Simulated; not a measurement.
**Au: single points about a listed cell**

Aim: see how energy, forces, stress and gap of Au answer to moves of single atoms, distortions along a subgroup's directions, distortions that keep the symmetry, other functionals. Nothing is relaxed unless a step says so.

Computed with an electronic-structure code (DFT PBEsol, scalar-relativistic, plane waves, PAW, unless a step's input says otherwise).

## Step 1: The system as given

The structure is hexagonal, space group P6_3/mmc (No. 194). The conventional cell has a = 2.900 Å, b = 2.900 Å, c = 4.880 Å, α = 90.00°, β = 90.00°, γ = 120.00°. Around Au (site symmetry -6m2) lie 12 Au at 2.90 to 2.96 Å.

As a file:

```
Au
1.0
     2.90000    0.00000    0.00000
    -1.45000    2.51147    0.00000
     0.00000    0.00000    4.88000
Au
2
Direct
  0.33333 0.66667 0.75000
  0.66667 0.33333 0.25000
```

The structure comes from the Crystallography Open Database.

## Step 2: A distortion of lower symmetry

What differs from the listed cell: strain xx, yy, zz, yz, xz, xy = -2.8, -2.8, -1.3, +0.0, +0.0, +0.0 %; atoms moved by 0.15 Å root mean square, at most 0.15 Å.

Contents of input.yaml:

```yaml
crystal:
  lattice:
    - [2.8196104545, 0.0, 0.0]
    - [-1.4098052272, 2.4418542824, 0.0]
    - [0.0, 0.0, 4.8179264]
  atoms:
    - { symbol: Au, position: [0.3333333333, 0.6666666667, 0.7807377049] }
    - { symbol: Au, position: [0.6666666667, 0.3333333333, 0.2192622951] }
basis:
  ecutwfc: 420
kpoints:
  mp_grid: { grid: [15, 15, 8] }
hamiltonian:
  xc: pbesol
scf:
  occupations: { method: gaussian, width: 0.1 }
output:
  forces: true
  stress: true
  eigenvalues: true
```

## Step 3: A distortion of lower symmetry

Contents of input.yaml:

```yaml
crystal:
  lattice:
    - [2.9788783672, 0.0, 0.0]
    - [-1.4894391836, 2.618561473, 0.0067307457]
    - [0.0, 0.0130784, 4.7576096]
  atoms:
    - { symbol: Au, position: [0.323355431, 0.6467108621, 0.7322676137] }
    - { symbol: Au, position: [0.676644569, 0.3532891379, 0.2677323863] }
basis:
  ecutwfc: 420
kpoints:
  mp_grid: { grid: [14, 14, 8] }
hamiltonian:
  xc: pbesol
scf:
  occupations: { method: gaussian, width: 0.1 }
output:
  forces: true
  stress: true
  eigenvalues: true
```

## Step 4: A single atom displaced

Contents of input.yaml:

```yaml
crystal:
  lattice:
    - [2.8999984104, 0.0, 0.0]
    - [-1.4499992052, 2.5114722944, 0.0]
    - [0.0, 0.0, 4.88]
  atoms:
    - { symbol: Au, position: [0.3628518718, 0.6640347444, 0.7515860656] }
    - { symbol: Au, position: [0.6666666667, 0.3333333333, 0.25] }
basis:
  ecutwfc: 420
kpoints:
  mp_grid: { grid: [15, 15, 8] }
hamiltonian:
  xc: pbesol
scf:
  occupations: { method: gaussian, width: 0.1 }
output:
  forces: true
  stress: true
  eigenvalues: true
```

## Step 5: A distortion that keeps the symmetry

Contents of input.yaml:

```yaml
crystal:
  lattice:
    - [2.9056824073, 0.0, 0.0]
    - [-1.4528412036, 2.5163947801, 0.0]
    - [0.0, 0.0, 5.0359648]
  atoms:
    - { symbol: Au, position: [0.3333333333, 0.6666666667, 0.75] }
    - { symbol: Au, position: [0.6666666667, 0.3333333333, 0.25] }
basis:
  ecutwfc: 420
kpoints:
  mp_grid: { grid: [18, 18, 10] }
hamiltonian:
  xc: pbesol
scf:
  occupations: { method: gaussian, width: 0.1 }
output:
  forces: true
  stress: true
  eigenvalues: true
```

## Step 6: Another functional, on a distorted cell: r2SCAN

Contents of input.yaml:

```yaml
crystal:
  lattice:
    - [2.8509304373, 0.0, 0.0]
    - [-1.4254652186, 2.4689781832, 0.0]
    - [0.0, 0.0, 4.7974304]
  atoms:
    - { symbol: Au, position: [0.3333333333, 0.6666666667, 0.75] }
    - { symbol: Au, position: [0.6666666667, 0.3333333333, 0.25] }
basis:
  ecutwfc: 500
kpoints:
  mp_grid: { grid: [18, 18, 10] }
hamiltonian:
  xc: r2scan
scf:
  occupations: { method: gaussian, width: 0.1 }
output:
  forces: true
  stress: true
  eigenvalues: true
```

## Step 7: A distortion of lower symmetry

Contents of input.yaml:

```yaml
crystal:
  lattice:
    - [2.8705344266, 0.0, 0.0]
    - [-1.4352672133, 2.4859557359, 0.0]
    - [0.0, 0.0, 5.1232192]
  atoms:
    - { symbol: Au, position: [0.3333333333, 0.6666666667, 0.6987704918] }
    - { symbol: Au, position: [0.6666666667, 0.3333333333, 0.3012295082] }
basis:
  ecutwfc: 420
kpoints:
  mp_grid: { grid: [15, 15, 8] }
hamiltonian:
  xc: pbesol
scf:
  occupations: { method: gaussian, width: 0.1 }
output:
  forces: true
  stress: true
  eigenvalues: true
```

## Step 8: Another functional, on a distorted cell: LDA

Contents of input.yaml:

```yaml
crystal:
  lattice:
    - [2.8376194446, 0.0, 0.0]
    - [-1.4188097223, 2.4574505253, 0.0]
    - [0.0, 0.0, 4.7750312]
  atoms:
    - { symbol: Au, position: [0.3333333333, 0.6666666667, 0.75] }
    - { symbol: Au, position: [0.6666666667, 0.3333333333, 0.25] }
basis:
  ecutwfc: 420
kpoints:
  mp_grid: { grid: [18, 18, 10] }
hamiltonian:
  xc: lda
scf:
  occupations: { method: gaussian, width: 0.1 }
output:
  forces: true
  stress: true
  eigenvalues: true
  populations: true
```

## Step 9: A single atom displaced

Contents of input.yaml:

```yaml
crystal:
  lattice:
    - [2.8999984104, 0.0, 0.0]
    - [-1.4499992052, 2.5114722944, 0.0]
    - [0.0, 0.0, 4.88]
  atoms:
    - { symbol: Au, position: [0.282902511, 0.6475981705, 0.733942623] }
    - { symbol: Au, position: [0.6666666667, 0.3333333333, 0.25] }
basis:
  ecutwfc: 420
kpoints:
  mp_grid: { grid: [15, 15, 8] }
hamiltonian:
  xc: pbesol
scf:
  occupations: { method: gaussian, width: 0.1 }
output:
  forces: true
  stress: true
  eigenvalues: true
```

**Question.** What will these runs give? Wanted: for each run, case; energy; pressure; largest force.

As calculated:

| step | case | energy (meV/atom) | pressure (GPa) | largest force (eV/Å) | gap on the mesh (eV) |
| --- | --- | --- | --- | --- | --- |
| 2 | a distortion of lower symmetry | +0.0 | 14.6 | 2.90 | 0.00 |
| 3 | a distortion of lower symmetry | -89.6* | -8.7 | 1.02 | 0.00 |
| 4 | a single atom displaced | -189.7 | -6.4 | 0.06 | 0.00 |
| 5 | a distortion that keeps the symmetry | -149.5* | -10.3 | 0.00 | 0.00 |
| 6 | another functional, on a distorted cell: r2SCAN | n/a | 7.0 | 0.00 | 0.00 |
| 7 | a distortion of lower symmetry | +186.0 | 9.6 | 3.41 | 0.00 |
| 8 | another functional, on a distorted cell: LDA | n/a | -0.7 | 0.00 | 0.00 |
| 9 | a single atom displaced | -179.8 | -5.9 | 0.47 | 0.00 |

Energies are counted from step 2, with the smearing taken to zero; a star marks another k mesh, which blurs the difference by a few meV. Other atoms or functionals have another zero of energy (n/a). A gap of 0.00 means a metal on the mesh.

**Reading.** Among the distorted cells of the listed formula and level the largest force, 3.41 eV/Å, acts on Au1 in step 7. The distorted cells of the listed formula and level are metallic on the mesh. These runs have no spin-orbit coupling; with Au it would split and shift bands.

Wall time of the runs with 2 atoms in the input: LDA single point, 9.7 s; PBEsol single point (6 runs), 7 to 35 s each; r2SCAN single point, 20 s. They ran on one thread (processor not recorded). The times give a sense of scale, and aren't a controlled comparison. The program was a development build.
